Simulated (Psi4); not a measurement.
**BP86/6-31G(d) (spherical functions, sweep point 4) run of As2 (SMILES [As]#[As])**

Aim: the vertical singlet–triplet gap of As2 at BP86/6-31G* (spherical functions, sweep point 4), from 2 runs. 

The calculation is run with Psi4 1.11.

4 further runs of the same task are left out: 4 set aside as unsound or not needed. Runs told in other sessions of the task aren't counted.

### 1 The molecule

The species is As2 (2 atoms), meant as a singlet with charge 0. As SMILES, `[As]#[As]`. The shape is that of a PBE0-D4/def2-TZVP optimisation.

Bond lengths: As1–As2 2.089 Å.

### 2 The energy at BP86/6-31G(d) (spherical functions, sweep point 4)

File job.py:

```python
import psi4

psi4.set_memory(1600000000)
psi4.set_num_threads(1)
psi4.set_output_file('output.dat', False)

mol = psi4.geometry("""
0 1
As     0.000000     0.000000     0.002480
As     0.000000     0.000000     2.091490
symmetry c1
""")

psi4.set_options({
    'basis': '6-31G*',
    'puream': True,
    'scf_type': 'pk',
    'dft_radial_points': 50,
    'dft_spherical_points': 194,
})

e_tot = psi4.energy('BP86', molecule=mol)
print('E =', round(e_tot, 9))
for k, v in sorted(psi4.core.scalar_variables().items()):
    print(f'{k:45s} {v:18.10f}')
```

Run with:

```console
$ python job.py
```

output.dat:

```text
[...]
  Running in c1 symmetry.
[...]
  Nuclear repulsion =  275.859848645832244
[...]
  Multiplicity = 1
[...]
  Nalpha       = 33
  Nbeta        = 33
[...]
    Number of basis functions: 64
[...]
   @RKS iter   1: -4469.63260391215681   -3.97383e+00   5.74026e-02 ADIIS/DIIS
[...]
   @RKS iter   7: -4471.73450205318568   -2.71503e-07   3.46925e-07 DIIS
[...]
    Orbital Energies [Eh]
    ---------------------
    Doubly Occupied:
       1A   -424.238648     2A   -424.238601     3A    -53.250842
       4A    -53.250754     5A    -47.635939     6A    -47.635939
       7A    -47.635931     8A    -47.635931     9A    -47.634372
      10A    -47.634335    11A     -6.768505    12A     -6.768357
      13A     -4.871513    14A     -4.871513    15A     -4.871423
      16A     -4.871423    17A     -4.868615    18A     -4.867352
      19A     -1.531978    20A     -1.526469    21A     -1.526469
      22A     -1.526263    23A     -1.526161    24A     -1.525622
      25A     -1.525519    26A     -1.520936    27A     -1.520936
      28A     -1.517196    29A     -0.615469    30A     -0.444593
      31A     -0.253287    32A     -0.244418    33A     -0.244418
[...]
  @RKS Final Energy: -4471.73450205318568
   => Energetics <=
    Nuclear Repulsion Energy =            275.8598486458322441
    One-Electron Energy =               -6777.2807524505942638
    Two-Electron Energy =                2196.2647596079291361
    DFT Exchange-Correlation Energy =    -166.5783578563524543
    Empirical Dispersion Energy =           0.0000000000000000
    VV10 Nonlocal Energy =                  0.0000000000000000
    Total Energy =                      -4471.7345020531856790
[...]
 Multipole Moments:
 ------------------------------------------------------------------------------------
     Multipole            Electronic (a.u.)      Nuclear  (a.u.)        Total (a.u.)
 ------------------------------------------------------------------------------------
 L = 1.  Multiply by 2.5417464519 to convert [e a0] to [Debye]
 Dipole X            :         -0.0000000            0.0000000           -0.0000000
 Dipole Y            :          0.0000000            0.0000000            0.0000000
 Dipole Z            :         -0.0000000            0.0000000           -0.0000000
 Magnitude           :                                                    0.0000000
[...]
```

Standard output:

```text
E = -4471.734502053
CURRENT ENERGY                                  -4471.7345020532
CURRENT REFERENCE ENERGY                        -4471.7345020532
DD SOLVATION ENERGY                                 0.0000000000
DFT FUNCTIONAL TOTAL ENERGY                     -4471.7345020532
DFT TOTAL ENERGY                                -4471.7345020532
DFT VV10 ENERGY                                     0.0000000000
DFT XC ENERGY                                    -166.5783578564
GRID ELECTRONS ALPHA                               33.0001053154
GRID ELECTRONS BETA                                33.0001053154
GRID ELECTRONS TOTAL                               66.0002106308
NUCLEAR REPULSION ENERGY                          275.8598486458
ONE-ELECTRON ENERGY                             -6777.2807524506
PCM POLARIZATION ENERGY                             0.0000000000
PE ENERGY                                           0.0000000000
SCF ITERATION ENERGY                            -4471.7345020532
SCF ITERATIONS                                      7.0000000000
SCF TOTAL ENERGY                                -4471.7345020532
TWO-ELECTRON ENERGY                              2196.2647596079
XC GRID RADIAL POINTS                              50.0000000000
XC GRID SPHERICAL POINTS                          194.0000000000
XC GRID TOTAL POINTS                            17912.0000000000
```

Wall time 3.3 s (1 thread of Intel Xeon Platinum 8259CL at 2.50GHz (Skylake/Cascade Lake), shared host); peak memory 0.26 GiB.

### 3 The triplet at the same level

File job.py:

```python
import psi4

psi4.set_memory(1600000000)
psi4.set_num_threads(1)
psi4.core.set_output_file('run.log', False)

molecule = psi4.geometry("""
0 3
As     0.000000     0.000000     0.002480
As     0.000000     0.000000     2.091490
symmetry c1
""")

psi4.set_options({
    'basis': '6-31G*',
    'reference': 'uks',
    'puream': True,
    'scf_type': 'pk',
    'dft_radial_points': 50,
    'dft_spherical_points': 194,
    'maxiter': 100,
})

result = psi4.energy('bp86', molecule=molecule)
print(f'bp86 energy: {result:.10f} Eh')
```

Run with:

```console
$ python job.py
```

run.log:

```text
[...]
  Running in c1 symmetry.
[...]
  Nuclear repulsion =  275.859848645832244
[...]
  Multiplicity = 3
[...]
  Nalpha       = 34
  Nbeta        = 32
[...]
    Number of basis functions: 64
[...]
   @UKS iter   1: -4469.52433508061767   -3.86556e+00   5.74217e-02 ADIIS/DIIS
[...]
   @UKS iter  32: -4471.64308726282343   -1.48166e-08   4.99360e-07 DIIS
[...]
   @S^2 Observed:                2.003119339E+00
[...]
    Orbital Energies [Eh]
    ---------------------
    Alpha Occupied:
       1A   -424.239624     2A   -424.239578     3A    -53.252421
       4A    -53.252332     5A    -47.638120     6A    -47.638112
       7A    -47.637358     8A    -47.637350     9A    -47.635961
      10A    -47.635924    11A     -6.771559    12A     -6.771409
      13A     -4.875183    14A     -4.875090    15A     -4.873956
      16A     -4.873864    17A     -4.871997    18A     -4.870713
      19A     -1.536167    20A     -1.531562    21A     -1.530247
      22A     -1.530011    23A     -1.529700    24A     -1.529572
      25A     -1.529520    26A     -1.525722    27A     -1.523995
      28A     -1.520828    29A     -0.642094    30A     -0.457371
      31A     -0.278622    32A     -0.261967    33A     -0.258415
      34A     -0.155551
[...]
  @UKS Final Energy: -4471.64308726282343
   => Energetics <=
    Nuclear Repulsion Energy =            275.8598486458322441
    One-Electron Energy =               -6776.9792341972224676
    Two-Electron Energy =                2196.0972095534807522
    DFT Exchange-Correlation Energy =    -166.6209112649140422
    Empirical Dispersion Energy =           0.0000000000000000
    VV10 Nonlocal Energy =                  0.0000000000000000
    Total Energy =                      -4471.6430872628234283
  UHF NO Occupations:
  HONO-2 :   32  A 1.9991286
  HONO-1 :   33  A 1.0000000
[...]
 Multipole Moments:
 ------------------------------------------------------------------------------------
     Multipole            Electronic (a.u.)      Nuclear  (a.u.)        Total (a.u.)
 ------------------------------------------------------------------------------------
 L = 1.  Multiply by 2.5417464519 to convert [e a0] to [Debye]
 Dipole X            :         -0.0000000            0.0000000           -0.0000000
 Dipole Y            :         -0.0000000            0.0000000           -0.0000000
 Dipole Z            :         -0.0000003            0.0000000           -0.0000003
 Magnitude           :                                                    0.0000003
[...]
```

On the terminal:

```text
bp86 energy: -4471.6430872628 Eh
```

Wall time 4.8 s (1 thread of Intel Xeon Platinum 8259CL at 2.50GHz (Skylake/Cascade Lake), shared host); peak memory 0.26 GiB.

### 4 What came out

Level: BP86/6-31G* (spherical functions, sweep point 4).

```
                                        quantity           value
                           singlet: total energy  -4471.73450 Eh
                          singlet: dipole moment          0.00 D
                            singlet: HOMO energy        -6.65 eV
                            singlet: LUMO energy        -3.47 eV
                          singlet: HOMO–LUMO gap         3.18 eV
                           triplet: total energy  -4471.64309 Eh
                          triplet: dipole moment          0.00 D
     triplet: HOMO energy (highest over α and β)        -4.23 eV
                                   triplet: ⟨S²⟩           2.003
vertical energy of the triplet above the singlet        2.488 eV
```

What this shows: At this shape the triplet lies 2.49 eV (240 kJ/mol) above the singlet.
